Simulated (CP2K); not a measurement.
# SnH4 (SMILES [SnH4]) at PBE/TZV2P-MOLOPT-PBE-GTH (core potential)

What is the vertical singlet–triplet gap of SnH4 at PBE/TZV2P-MOLOPT-PBE-GTH (core potential)? 

The results are computed with CP2K 2026.2.

1 further run of the same task is left out (set aside as unsound or not needed).

**1. The system as given**

SnH4: 5 atoms, total charge 0, spin state singlet. As SMILES, `[SnH4]`. The shape is that of a PBE0-D4/def2-TZVP optimisation.

Bond lengths: Sn1–H2 1.704 Å, Sn1–H3 1.704 Å, Sn1–H4 1.704 Å, Sn1–H5 1.704 Å. Angles: H2–Sn1–H3 109.5°, H2–Sn1–H4 109.5°, H2–Sn1–H5 109.5°, H3–Sn1–H4 109.5°, H3–Sn1–H5 109.5°, H4–Sn1–H5 109.5°.

**2. A single-point energy at PBE/TZV2P-MOLOPT-PBE-GTH (core potential)**

The input, calc.inp:

```
&GLOBAL
   PROJECT calc
   RUN_TYPE ENERGY
   PRINT_LEVEL MEDIUM
&END GLOBAL
&FORCE_EVAL
   METHOD Quickstep
   &DFT
      BASIS_SET_FILE_NAME BASIS_MOLOPT_UZH
      POTENTIAL_FILE_NAME POTENTIAL_UZH
      ! Quickstep
      &QS
         METHOD GPW
         EPS_DEFAULT 1.0E-10
      &END QS
      ! real-space grids
      &MGRID
         CUTOFF 400
         REL_CUTOFF 50
         NGRIDS 4
      &END MGRID
      &POISSON
         PERIODIC NONE
         POISSON_SOLVER MULTIPOLE
      &END POISSON
      ! self-consistent field
      &SCF
         SCF_GUESS ATOMIC
         EPS_SCF 1.0E-06
         MAX_SCF 30
         &OT
            MINIMIZER DIIS
            PRECONDITIONER FULL_ALL
         &END OT
         &OUTER_SCF
            EPS_SCF 1.0E-06
            MAX_SCF 8
         &END OUTER_SCF
      &END SCF
      &XC
         &XC_FUNCTIONAL PBE
         &END XC_FUNCTIONAL
      &END XC
      ! extra output
      &PRINT
         &MOMENTS
            PERIODIC F
            REFERENCE COM
            MAX_MOMENT 1
         &END MOMENTS
         &MO_CUBES
            NLUMO 1
            NHOMO -1
            WRITE_CUBE F
         &END MO_CUBES
         &HIRSHFELD OFF
         &END HIRSHFELD
      &END PRINT
   &END DFT
   &SUBSYS
      ! box in angstrom
      &CELL
         ABC 9.4 9.4 9.6
         PERIODIC NONE
      &END CELL
      &COORD
         SCALED T
         Sn   0.53761702   0.47606330   0.50883490
         H    0.62526489   0.38526649   0.63622031
         H    0.37127234   0.51897926   0.56540781
         H    0.52518723   0.37238032   0.36377969
         H    0.62872766   0.62761968   0.46990990
      &END COORD
      &KIND Sn
         BASIS_SET TZV2P-MOLOPT-PBE-GTH-q14
         POTENTIAL GTH-PBE-q14
      &END KIND
      &KIND H
         BASIS_SET TZV2P-MOLOPT-PBE-GTH-q1
         POTENTIAL GTH-PBE-q1
      &END KIND
   &END SUBSYS
&END FORCE_EVAL
```

Command:

```sh
OMP_NUM_THREADS=1 cp2k.psmp -i calc.inp > calc.out 2>&1
```

The program printed:

```text
CP2K| version string:                                       CP2K version 2026.2
[...]
 GLOBAL| Method name                                                        CP2K
[...]
 GLOBAL| Run type                                                         ENERGY
[...]
 DFT| Spin restricted Kohn-Sham (RKS) calculation                            RKS
 DFT| Multiplicity                                                             1
[...]
 DFT| Charge                                                                   0
[...]
 FUNCTIONAL| PBE:
 QS| Method:                                                                 GPW
[...]
 QS| Density cutoff [a.u.]:                                                200.0
[...]
 QS| Relative density cutoff [a.u.]:                                        25.0
[...]
                             - Atoms:                                          5
[...]
                             - Spherical basis functions:                     97
[...]
 Number of electrons:                                                         18
[...]
     1 OT DIIS     0.15E+00    0.9     0.18201406       -68.5697053903 -6.86E+01
[...]
    15 OT DIIS     0.15E+00    0.9     0.00000036       -69.8429327691 -1.10E-10
  *** SCF run converged in    15 steps ***
[...]
  Overlap energy of the core charge distribution:               0.00000009926848
  Self energy of the core charge distribution:               -112.98116646181231
  Core Hamiltonian energy:                                     33.64354944738337
  Hartree energy:                                              19.05878926315847
  Exchange-correlation energy:                                 -9.56410511708392
  Total energy:                                               -69.84293276908591
[...]
                     Mulliken Population Analysis
 #  Atom  Element  Kind  Atomic population                           Net charge
       1     Sn       1         13.603922                              0.396078
       2     H        2          1.099343                             -0.099343
       3     H        2          1.098694                             -0.098694
       4     H        2          1.099027                             -0.099027
       5     H        2          1.099014                             -0.099014
 # Total charge                             18.000000                 -0.000000
[...]
  Dipole moment [Debye]
    X= -0.4875541E-02 Y=  0.2867666E-02 Z= -0.1155453E-02  Total=      0.0057732
[...]
 HOMO - LUMO gap [eV] :    7.672862
 ENERGY| Total FORCE_EVAL ( QS ) energy [hartree]            -69.842932769085905
[...]
```

It took 15 s on 1 thread of Arm Neoverse V2, shared host; peak memory 0.73 GiB.

**3. The triplet**

The input, run.inp:

```
&GLOBAL
  PROJECT run
  RUN_TYPE ENERGY
  PRINT_LEVEL MEDIUM
&END GLOBAL
&FORCE_EVAL
  METHOD QUICKSTEP
  &DFT
    BASIS_SET_FILE_NAME BASIS_MOLOPT_UZH
    POTENTIAL_FILE_NAME POTENTIAL_UZH
    MULTIPLICITY 3
    UNRESTRICTED_KOHN_SHAM T
    &QS
      METHOD GPW
      EPS_DEFAULT 1.0E-10
    &END QS
    &MGRID
      CUTOFF 400
      REL_CUTOFF 50
      NGRIDS 4
    &END MGRID
    &POISSON
      PERIODIC NONE
      POISSON_SOLVER MULTIPOLE
    &END POISSON
    &SCF
      SCF_GUESS ATOMIC
      EPS_SCF 1.0E-06
      MAX_SCF 30
      &OT
        MINIMIZER DIIS
        PRECONDITIONER FULL_ALL
      &END OT
      &OUTER_SCF
        EPS_SCF 1.0E-06
        MAX_SCF 5
      &END OUTER_SCF
    &END SCF
    &XC
      &XC_FUNCTIONAL PBE
      &END XC_FUNCTIONAL
    &END XC
    &PRINT
      &MOMENTS
        PERIODIC F
        REFERENCE COM
        MAX_MOMENT 1
      &END MOMENTS
      &MO_CUBES
        NLUMO 1
        NHOMO -1
        WRITE_CUBE F
      &END MO_CUBES
      &HIRSHFELD OFF
      &END HIRSHFELD
    &END PRINT
  &END DFT
  &SUBSYS
    &CELL
      ABC 9.4 9.4 9.6
      PERIODIC NONE
    &END CELL
    &COORD
      UNIT bohr
      Sn     0.0000567     0.0000189     0.0000756
      H      1.5569831    -1.6128435     2.3110217
      H     -2.9547947     0.7623533     1.0263858
      H     -0.2207389    -1.8417460    -2.6314247
      H      1.6184937     2.6921794    -0.7060773
    &END COORD
    &TOPOLOGY
      &CENTER_COORDINATES
      &END CENTER_COORDINATES
    &END TOPOLOGY
    &KIND Sn
      BASIS_SET TZV2P-MOLOPT-PBE-GTH-q14
      POTENTIAL GTH-PBE-q14
    &END KIND
    &KIND H
      BASIS_SET TZV2P-MOLOPT-PBE-GTH-q1
      POTENTIAL GTH-PBE-q1
    &END KIND
  &END SUBSYS
&END FORCE_EVAL
```

Command:

```sh
OMP_NUM_THREADS=1 cp2k.psmp run.inp > run.out
```

The program printed:

```text
CP2K| version string:                                       CP2K version 2026.2
[...]
 GLOBAL| Method name                                                        CP2K
[...]
 GLOBAL| Run type                                                         ENERGY
[...]
 DFT| Spin unrestricted (spin-polarized) Kohn-Sham calculation               UKS
 DFT| Multiplicity                                                             3
[...]
 DFT| Charge                                                                   0
[...]
 FUNCTIONAL| PBE:
 QS| Method:                                                                 GPW
[...]
 QS| Density cutoff [a.u.]:                                                200.0
[...]
 QS| Relative density cutoff [a.u.]:                                        25.0
[...]
                             - Atoms:                                          5
[...]
                             - Spherical basis functions:                     97
[...]
 Number of electrons:                                                         10
[...]
     1 OT DIIS     0.15E+00    1.4     0.08153228       -68.2349452954 -6.82E+01
[...]
    11 OT DIIS     0.15E+00    1.5     0.00000099       -69.5873821343 -3.17E-09
  *** SCF run converged in    11 steps ***
[...]
  Overlap energy of the core charge distribution:               0.00000009926846
  Self energy of the core charge distribution:               -112.98116646181231
  Core Hamiltonian energy:                                     33.85655377500730
  Hartree energy:                                              19.10063112833279
  Exchange-correlation energy:                                 -9.56340067511618
  Total energy:                                               -69.58738213431994
[...]
                     Mulliken Population Analysis
 #  Atom  Element  Kind  Atomic population (alpha,beta) Net charge  Spin moment
       1     Sn       1         7.352672     6.434948     0.212380     0.917724
       2     H        2         0.579630     0.495416    -0.075046     0.084214
       3     H        2         0.579140     0.495560    -0.074700     0.083580
       4     H        2         0.909182     0.078373     0.012445     0.830809
       5     H        2         0.579376     0.495703    -0.075079     0.083673
 # Total charge and spin       10.000000     8.000000    -0.000000     2.000000
[...]
  Dipole moment [Debye]
    X= -0.1080293E+00 Y= -0.8190045E+00 Z= -0.1162742E+01  Total=      1.4263267
[...]
 WARNING : did not converge in ot_eigensolver
 number of iterations          299  exceeded maximum
 current gradient / target gradient   2.4838757713920354E-004  /    1.0000000000000001E-005
[...]
 HOMO - LUMO gap [eV] :    0.675837
 ENERGY| Total FORCE_EVAL ( QS ) energy [hartree]            -69.587382134319938
[...]
```

Wall time 64 s (1 thread of Arm Neoverse V2, shared host); peak memory 0.92 GiB.

**4. Results**

Level: PBE/TZV2P-MOLOPT-PBE-GTH (core potential).

| quantity | value |
| --- | --- |
| singlet: total energy | -69.84293 Eh |
| singlet: dipole moment | 0.01 D |
| singlet: HOMO energy | -7.94 eV |
| singlet: LUMO energy | -0.27 eV |
| singlet: HOMO–LUMO gap | 7.67 eV |
| triplet: total energy | -69.58738 Eh |
| triplet: dipole moment | 1.43 D |
| triplet: HOMO energy (highest over α and β) | -1.53 eV |
| triplet: ⟨S²⟩ | 2.002 |
| vertical energy of the triplet above the singlet | 6.954 eV |

What this shows: At this shape the triplet lies 6.95 eV (160 kcal/mol) above the singlet.
